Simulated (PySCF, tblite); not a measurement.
# C₆H₆FN: changes of charge, part 2 of 2

tblite 0.8.0 and PySCF 2.14.0. Atoms count from 0. The steps go on from the part before.

### 11 Harmonic vibrations (C₆H₆FN+ (doublet), N[C]1C=C(F)C=C[CH+]1): PBE0-D3(BJ)/def2-SVP

Job settings and geometry (Å):

```
{"job": {"xc": "PBE0", "basis": "def2-SVP", "d3": "d3bj", "grid": 2, "kind": "hessian"}, "charge": 1, "multiplicity": 2}
N      2.250684    -0.088044    -0.081583
C      0.925187    -0.041416    -0.036405
C      0.259522     1.228650    -0.176113
C     -1.115170     1.286019    -0.130326
C     -1.863479     0.112776     0.051862
C     -1.196146    -1.134083     0.188587
F     -1.926333    -2.202929     0.356972
C      0.169326    -1.234531     0.148427
H      2.806329     0.753398    -0.212624
H      2.755236    -0.966224     0.012345
H      0.855662     2.133254    -0.317128
H     -1.628746     2.243581    -0.235288
H     -2.955445     0.128060     0.092177
H      0.651954    -2.207821     0.256318
```

The program printed:

```text
coarse grid: 12384 points
cycle   1  E = -385.7616196434  dE =  1.640e+00  |g| = 3.408e-01  |ddm| = 3.234e+00
cycle   2  E = -385.7235212517  dE =  3.810e-02  |g| = 4.863e-01  |ddm| = 9.219e-01
cycle   3  E = -385.8127906225  dE = -8.927e-02  |g| = 6.619e-02  |ddm| = 5.405e-01
cycle   4  E = -385.8140516899  dE = -1.261e-03  |g| = 4.116e-02  |ddm| = 9.638e-02
cycle   5  E = -385.8150132620  dE = -9.616e-04  |g| = 1.344e-02  |ddm| = 5.701e-02
cycle   6  E = -385.8151632910  dE = -1.500e-04  |g| = 6.218e-03  |ddm| = 2.230e-02
cycle   7  E = -385.8152190501  dE = -5.576e-05  |g| = 3.330e-03  |ddm| = 1.340e-02
cycle   8  E = -385.8152410382  dE = -2.199e-05  |g| = 1.872e-03  |ddm| = 1.080e-02
cycle   9  E = -385.8152457861  dE = -4.748e-06  |g| = 5.989e-04  |ddm| = 4.807e-03
final grid: 122080 points
cycle  10  E = -385.8646560825  dE = -3.156e-05  |g| = 4.882e-03  |ddm| = 2.376e-02
cycle  11  E = -385.8646530202  dE =  3.062e-06  |g| = 5.904e-03  |ddm| = 1.177e-02
cycle  12  E = -385.8646678061  dE = -1.479e-05  |g| = 1.002e-03  |ddm| = 6.787e-03
cycle  13  E = -385.8646682027  dE = -3.967e-07  |g| = 1.792e-04  |ddm| = 1.244e-03
cycle  14  E = -385.8646682250  dE = -2.227e-08  |g| = 1.457e-04  |ddm| = 3.563e-04
cycle  15  E = -385.8646682447  dE = -1.973e-08  |g| = 5.054e-05  |ddm| = 2.383e-04
cycle  16  E = -385.8646682526  dE = -7.893e-09  |g| = 3.604e-05  |ddm| = 2.135e-04
cycle  17  E = -385.8646682544  dE = -1.733e-09  |g| = 1.462e-05  |ddm| = 9.251e-05
cycle  18  E = -385.8646682548  dE = -3.940e-10  |g| = 3.441e-06  |ddm| = 5.879e-05
cycle  19  E = -385.8646682548  dE = -1.478e-11  |g| = 2.638e-06  |ddm| = 7.869e-06
converged SCF energy = -385.8646682548

mode    cm-1
  1     188.0
  2     216.8
  3     331.0
  4     418.4
  5     475.8
  6     491.6
  7     531.9
  8     568.0
  9     594.3
 10     643.1
 11     679.5
 12     755.5
 13     792.1
 14     870.3
 15     910.8
 16     964.8
 17     996.8
 18    1008.9
 19    1049.4
 20    1108.4
 21    1171.8
 22    1263.6
 23    1314.4
 24    1405.6
 25    1449.2
 26    1487.0
 27    1530.3
 28    1594.8
 29    1663.1
 30    1688.9
 31    3228.5
 32    3238.6
 33    3239.9
 34    3250.0
 35    3562.5
 36    3685.3
ZPE 289.309  H(298)-E 308.656  G(298)-E 207.719 kJ/mol  S 338.54 J/(mol K)
```

Run time: 15 min. Hardware: 1 thread of Arm Neoverse V1, shared host; peak memory 2.3 GiB.

Zero-point energy 289.31 kJ/mol (xTB gave 273.05).

### 12 Single point (C6H6FN): wB97X-D3(BJ)/ma-def2-TZVP

Geometry: PBE0-D3(BJ)/def2-SVP, that of another charge or spin state.

The job, as its differences from that of step 11:

```diff
@@ -1,2 +1,2 @@
-{"job": {"xc": "PBE0", "basis": "def2-SVP", "d3": "d3bj", "grid": 2, "kind": "hessian"}, "charge": 1, "multiplicity": 2}
+{"job": {"kind": "sp", "xc": "wB97X", "basis": "ma-def2-TZVP", "d3": "d3bj", "grid": 2}, "charge": 0, "multiplicity": 1}
 N      2.250684    -0.088044    -0.081583
```

The program printed:

```text
coarse grid: 12384 points
cycle   1  E = -387.0764110008  dE =  1.842e+00  |g| = 5.436e-01  |ddm| = 4.455e+00
cycle   2  E = -387.1051824439  dE = -2.877e-02  |g| = 4.848e-01  |ddm| = 9.445e-01
cycle   3  E = -387.1398539416  dE = -3.467e-02  |g| = 6.661e-02  |ddm| = 3.131e-01
cycle   4  E = -387.1406478790  dE = -7.939e-04  |g| = 2.782e-02  |ddm| = 1.100e-01
cycle   5  E = -387.1408166958  dE = -1.688e-04  |g| = 5.990e-03  |ddm| = 3.903e-02
cycle   6  E = -387.1408257042  dE = -9.008e-06  |g| = 1.540e-03  |ddm| = 1.137e-02
final grid: 122080 points
cycle   7  E = -387.1202293458  dE = -6.508e-05  |g| = 4.856e-03  |ddm| = 1.302e-01
cycle   8  E = -387.1202303594  dE = -1.014e-06  |g| = 4.488e-03  |ddm| = 1.191e-02
cycle   9  E = -387.1202331026  dE = -2.743e-06  |g| = 4.933e-04  |ddm| = 2.493e-03
cycle  10  E = -387.1202331579  dE = -5.527e-08  |g| = 2.168e-04  |ddm| = 1.078e-03
cycle  11  E = -387.1202331715  dE = -1.356e-08  |g| = 3.865e-05  |ddm| = 3.142e-04
cycle  12  E = -387.1202331727  dE = -1.259e-09  |g| = 2.311e-05  |ddm| = 1.684e-04
converged SCF energy = -387.1202331727
```

Wall time 26 s (1 thread of Arm Neoverse V1, shared host); peak memory 1.5 GiB.

### 13 Single point (C6H6FN+ (doublet), N[C]1C=C(F)C=C[CH+]1): wB97X-D3(BJ)/ma-def2-TZVP

Geometry: PBE0-D3(BJ)/def2-SVP.

The job, as its differences from that of step 12:

```diff
@@ -1,2 +1,2 @@
-{"job": {"kind": "sp", "xc": "wB97X", "basis": "ma-def2-TZVP", "d3": "d3bj", "grid": 2}, "charge": 0, "multiplicity": 1}
+{"job": {"kind": "sp", "xc": "wB97X", "basis": "ma-def2-TZVP", "d3": "d3bj", "grid": 2}, "charge": 1, "multiplicity": 2}
 N      2.250684    -0.088044    -0.081583
```

The program printed:

```text
final grid: 122080 points
cycle   1  E = -386.8264651472  dE = -2.089e-02  |g| = 1.683e-01  |ddm| = 4.348e-01
cycle   2  E = -386.8319874816  dE = -5.522e-03  |g| = 1.383e-01  |ddm| = 2.301e-01
cycle   3  E = -386.8397922640  dE = -7.805e-03  |g| = 2.228e-02  |ddm| = 9.619e-02
cycle   4  E = -386.8400923864  dE = -3.001e-04  |g| = 8.931e-03  |ddm| = 1.786e-02
cycle   5  E = -386.8403448081  dE = -2.524e-04  |g| = 4.815e-03  |ddm| = 2.419e-02
cycle   6  E = -386.8404110633  dE = -6.626e-05  |g| = 2.487e-03  |ddm| = 1.137e-02
cycle   7  E = -386.8404368280  dE = -2.576e-05  |g| = 1.230e-03  |ddm| = 8.777e-03
cycle   8  E = -386.8404423475  dE = -5.519e-06  |g| = 6.923e-04  |ddm| = 4.166e-03
cycle   9  E = -386.8404436137  dE = -1.266e-06  |g| = 3.104e-04  |ddm| = 1.831e-03
cycle  10  E = -386.8404439028  dE = -2.891e-07  |g| = 1.306e-04  |ddm| = 9.683e-04
cycle  11  E = -386.8404439639  dE = -6.118e-08  |g| = 6.494e-05  |ddm| = 4.682e-04
cycle  12  E = -386.8404439720  dE = -8.085e-09  |g| = 3.421e-05  |ddm| = 1.107e-04
converged SCF energy = -386.8404439720
```

Run time: 51 s. Hardware: 1 thread of Arm Neoverse V1, shared host; peak memory 1.6 GiB.

### 14 Single point (C6H6FN): wB97X-D3(BJ)/ma-def2-TZVP in water

Geometry: PBE0-D3(BJ)/def2-SVP.

Job settings and geometry (Å):

```
{"job": {"kind": "sp", "xc": "wB97X", "basis": "ma-def2-TZVP", "d3": "d3bj", "grid": 2, "solvent": "water"}, "charge": 0, "multiplicity": 1}
N      2.305767    -0.135441     0.155150
C      0.935268    -0.044723     0.059987
C      0.301859     1.204301    -0.081804
C     -1.084928     1.288228    -0.131348
C     -1.886586     0.150487    -0.042152
C     -1.245685    -1.074233     0.099807
F     -1.980581    -2.184797     0.189670
C      0.134861    -1.195951     0.150678
H      2.839885     0.646872    -0.197019
H      2.721393    -1.035583    -0.040574
H      0.908924     2.110371    -0.148311
H     -1.555591     2.267846    -0.243058
H     -2.975130     0.195889    -0.079915
H      0.575973    -2.187825     0.265747
```

The program printed:

```text
final grid: 122080 points
cycle   1  E = -387.1393559746  dE = -1.289e-03  |g| = 2.004e-02  |ddm| = 7.392e-01
cycle   2  E = -387.1394994907  dE = -1.435e-04  |g| = 1.073e-02  |ddm| = 1.746e-01
cycle   3  E = -387.1395334271  dE = -3.394e-05  |g| = 3.259e-03  |ddm| = 3.948e-02
cycle   4  E = -387.1395399687  dE = -6.542e-06  |g| = 1.405e-03  |ddm| = 3.798e-02
cycle   5  E = -387.1395406503  dE = -6.816e-07  |g| = 3.799e-04  |ddm| = 5.777e-03
cycle   6  E = -387.1395407239  dE = -7.358e-08  |g| = 1.258e-04  |ddm| = 1.578e-03
cycle   7  E = -387.1395407365  dE = -1.261e-08  |g| = 6.877e-05  |ddm| = 6.977e-04
cycle   8  E = -387.1395407388  dE = -2.255e-09  |g| = 1.779e-05  |ddm| = 2.641e-04
converged SCF energy = -387.1395407388
```

Wall time 24 s (1 thread of Arm Neoverse V1, shared host); peak memory 1.6 GiB.

### 15 Single point (C₆H₆FN+ (doublet), N[C]1C=C(F)C=C[CH+]1): wB97X-D3(BJ)/ma-def2-TZVP in water

Geometry: PBE0-D3(BJ)/def2-SVP.

Job settings and geometry (Å):

```
{"job": {"kind": "sp", "xc": "wB97X", "basis": "ma-def2-TZVP", "d3": "d3bj", "grid": 2, "solvent": "water"}, "charge": 1, "multiplicity": 2}
N      2.250684    -0.088044    -0.081583
C      0.925187    -0.041416    -0.036405
C      0.259522     1.228650    -0.176113
C     -1.115170     1.286019    -0.130326
C     -1.863479     0.112776     0.051862
C     -1.196146    -1.134083     0.188587
F     -1.926333    -2.202929     0.356972
C      0.169326    -1.234531     0.148427
H      2.806329     0.753398    -0.212624
H      2.755236    -0.966224     0.012345
H      0.855662     2.133254    -0.317128
H     -1.628746     2.243581    -0.235288
H     -2.955445     0.128060     0.092177
H      0.651954    -2.207821     0.256318
```

The program printed:

```text
final grid: 122080 points
cycle   1  E = -386.9341160535  dE = -1.904e-03  |g| = 2.290e-02  |ddm| = 3.996e-01
cycle   2  E = -386.9343962318  dE = -2.802e-04  |g| = 1.767e-02  |ddm| = 1.115e-01
cycle   3  E = -386.9345604566  dE = -1.642e-04  |g| = 5.705e-03  |ddm| = 2.078e-02
cycle   4  E = -386.9346396185  dE = -7.916e-05  |g| = 2.933e-03  |ddm| = 2.785e-02
cycle   5  E = -386.9346675439  dE = -2.793e-05  |g| = 2.041e-03  |ddm| = 7.002e-03
cycle   6  E = -386.9346875420  dE = -2.000e-05  |g| = 1.077e-03  |ddm| = 7.935e-03
cycle   7  E = -386.9346949357  dE = -7.394e-06  |g| = 4.917e-04  |ddm| = 5.749e-03
cycle   8  E = -386.9346960494  dE = -1.114e-06  |g| = 3.005e-04  |ddm| = 1.748e-03
cycle   9  E = -386.9346966186  dE = -5.692e-07  |g| = 1.799e-04  |ddm| = 1.526e-03
cycle  10  E = -386.9346967789  dE = -1.603e-07  |g| = 1.153e-04  |ddm| = 5.672e-04
cycle  11  E = -386.9346968797  dE = -1.008e-07  |g| = 6.896e-05  |ddm| = 5.697e-04
cycle  12  E = -386.9346969152  dE = -3.554e-08  |g| = 3.368e-05  |ddm| = 3.907e-04
cycle  13  E = -386.9346969207  dE = -5.514e-09  |g| = 1.576e-05  |ddm| = 1.620e-04
converged SCF energy = -386.9346969207
```

Wall time 56 s (1 thread of Arm Neoverse V1, shared host); peak memory 1.6 GiB.

### 16 Changes of charge: wB97X-D3(BJ)/ma-def2-TZVP

This step combines the energies above: geometries from PBE0-D3(BJ)/def2-SVP, zero-point and thermal terms from PBE0-D3(BJ)/def2-SVP.

Job settings and geometry (Å):

```
{"job": {"kind": "rx", "dirs": [1], "geom": {"xc": "PBE0", "basis": "def2-SVP", "d3": "d3bj", "grid": 1}, "hess": 1, "level": {"xc": "wB97X", "basis": "ma-def2-TZVP", "d3": "d3bj", "solvents": ["water"]}}, "charge": 0, "multiplicity": 1}
N      2.305767    -0.135441     0.155150
C      0.935268    -0.044723     0.059987
C      0.301859     1.204301    -0.081804
C     -1.084928     1.288228    -0.131348
C     -1.886586     0.150487    -0.042152
C     -1.245685    -1.074233     0.099807
F     -1.980581    -2.184797     0.189670
C      0.134861    -1.195951     0.150678
H      2.839885     0.646872    -0.197019
H      2.721393    -1.035583    -0.040574
H      0.908924     2.110371    -0.148311
H     -1.555591     2.267846    -0.243058
H     -2.975130     0.195889    -0.079915
H      0.575973    -2.187825     0.265747
```

Output (the driver's rows laid out field by field):

```text
ionisation and electron attachment, wB97X-D3(BJ)/ma-def2-TZVP // PBE0-D3(BJ)/def2-SVP

row 1
  change                  oxidation
  charge                  1
  multiplicity            2
  vertical_ev             8.0962
  vertical_s2             0.792
  formula                 C6H6FN
  smiles                  N[C]1C=C(F)C=C[CH+]1
  kept                    yes
  pieces                  1
  point_group             Cs
  adiabatic_electronic_ev 7.8368
  adiabatic_ev            7.8455
  free_energy_ev          7.8281
  s2                      0.794
  bonds_moved             0 1 1.377 1.327; 1 2 1.408 1.441; 4 5 1.39 1.421; 5 6 1.335 1.305
  spin_on                 4 C 0.444; 0 N 0.324; 2 C 0.307; 3 C -0.154
  charge_moved            0 N 0.199; 4 C 0.162; 2 C 0.107
  vertical_back_ev        7.6135
  relaxation_parent_ev    0.2233
  relaxation_ion_ev       0.2594
  reorganisation_ev       0.4827
  solution                solvent water, absolute_potential_v 5.5654, solvation_parent_kj -29.14, solvation_ion_kj -247.46
```

It took 29 min on 1 thread of Arm Neoverse V1, shared host; peak memory 1.6 GiB.

Energy taken up on oxidation, or given off on reduction (eV; adiabatic with zero-point energy):

```csv
change,product,vertical,adiabatic,free energy,reorganisation,⟨S²⟩
oxidation (multiplicity 2),N[C]1C=C(F)C=C[CH+]1,8.10,7.85,7.83,0.48,0.79
```

On oxidation to multiplicity 2 charge changes most on N0 (+0.20 e), C4 (+0.16 e), C2 (+0.11 e); the spin sits on C4 (0.44), N0 (0.32), C2 (0.31); the bond N0–C1 goes from 1.377 to 1.327 Å; the absolute potential is 5.57 V in water.

### 17 What came out

This closing draws on all 2 parts.

```
                                     quantity                                value
    strongest single infrared mode (GFN2-xTB)                1619 cm⁻¹, 242 km/mol
                 zero-point energy (GFN2-xTB)                        66.1 kcal/mol
                                  point group                                   C1
         rotational constants (main isotopes)                 3.73, 1.80, 1.21 GHz
ionisation energy (wB97X-D3(BJ)/ma-def2-TZVP)  vertical 8.10 eV, adiabatic 7.85 eV
```

In words: No mode is imaginary among the 36: a minimum at this level. The strongest single mode, at 1619 cm⁻¹, has its largest shares on C7, C2, C5 and C3 (the list is cut at 4 atoms). GFN2-xTB is a fitted tight-binding method: band positions and strengths are rough. Its intensities can rank the bands wrongly. Relaxing lowered the energy by 0.036 eV in 3 steps; the close pair that moved most is C5–F6, from 1.353 to 1.335 Å (PBE0/def2-SVP). At wB97X-D3(BJ)/ma-def2-TZVP, relaxation with the zero-point term after oxidation moves the energy taken up from 8.10 eV (vertical) to 7.85 eV (adiabatic, with zero-point energy).
